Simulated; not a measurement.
# Ta2PN: optical response

Program: an electronic-structure code. Level of theory: DFT PBE, scalar-relativistic, plane waves, PAW. These are calculated values, not measurements.

## (1) Starting point

The structure is trigonal, space group R-3m (No. 166). The conventional cell has a = 3.253 Å, b = 3.253 Å, c = 15.936 Å, α = 90.00°, β = 90.00°, γ = 120.00°. Ta (site symmetry 3m) has 3 P at 2.30 Å and 3 N at 2.30 Å as nearest neighbours. P (site symmetry -3m) has 6 Ta at 2.30 Å as nearest neighbours. N (site symmetry -3m) has 6 Ta at 2.30 Å as nearest neighbours.

Coordinates:

```cif
data_structure
_symmetry_space_group_name_H-M 'R-3m:H'
_symmetry_Int_Tables_number 166
_cell_length_a 3.2529
_cell_length_b 3.2529
_cell_length_c 15.9359
_cell_angle_alpha 90.000
_cell_angle_beta 90.000
_cell_angle_gamma 120.000
_cell_volume 146.03
loop_
_atom_site_label
_atom_site_type_symbol
_atom_site_symmetry_multiplicity
_atom_site_Wyckoff_symbol
_atom_site_fract_x
_atom_site_fract_y
_atom_site_fract_z
_atom_site_occupancy
Ta1 Ta 6 c 0.00000 0.00000 0.25000 1
P1 P 3 a 0.00000 0.00000 0.00000 1
N1 N 3 b 0.33333 0.66667 0.16667 1
```

The cell was made up by rule, so the compound may not exist in this form.

(A quick probe on a coarse mesh, which set the mesh and smearing, is not shown.)

## (3) Coarse relaxation

input.yaml

```yaml
crystal:
  lattice:
    - [1.6264509802, 0.9390319112, 5.3119666576]
    - [-1.6264509802, 0.9390319112, 5.3119666576]
    - [0.0, -1.8780638225, 5.3119666576]
  atoms:
    - { symbol: Ta, position: [0.25, 0.25, 0.25] }
    - { symbol: Ta, position: [0.75, 0.75, 0.75] }
    - { symbol: P, position: [0.0, 0.0, 0.0] }
    - { symbol: "N", position: [0.5, 0.5, 0.5] }
basis:
  ecutwfc: 420
kpoints:
  mp_grid: { grid: [9, 9, 9] }
hamiltonian:
  xc: pbe
scf:
  occupations: { method: gaussian, width: 0.1 }
output:
  forces: true
  stress: true
  eigenvalues: true
relax:
  adjacent_minimum: "off"
  f_tol: 0.05
  max_steps: 80
  cell: { stress_tol: 0.5 }
```

Q: Estimate wall time and peak memory on 1 thread of an Arm CPU, shared host.

About 68 s, with a peak of 0.4 GiB.
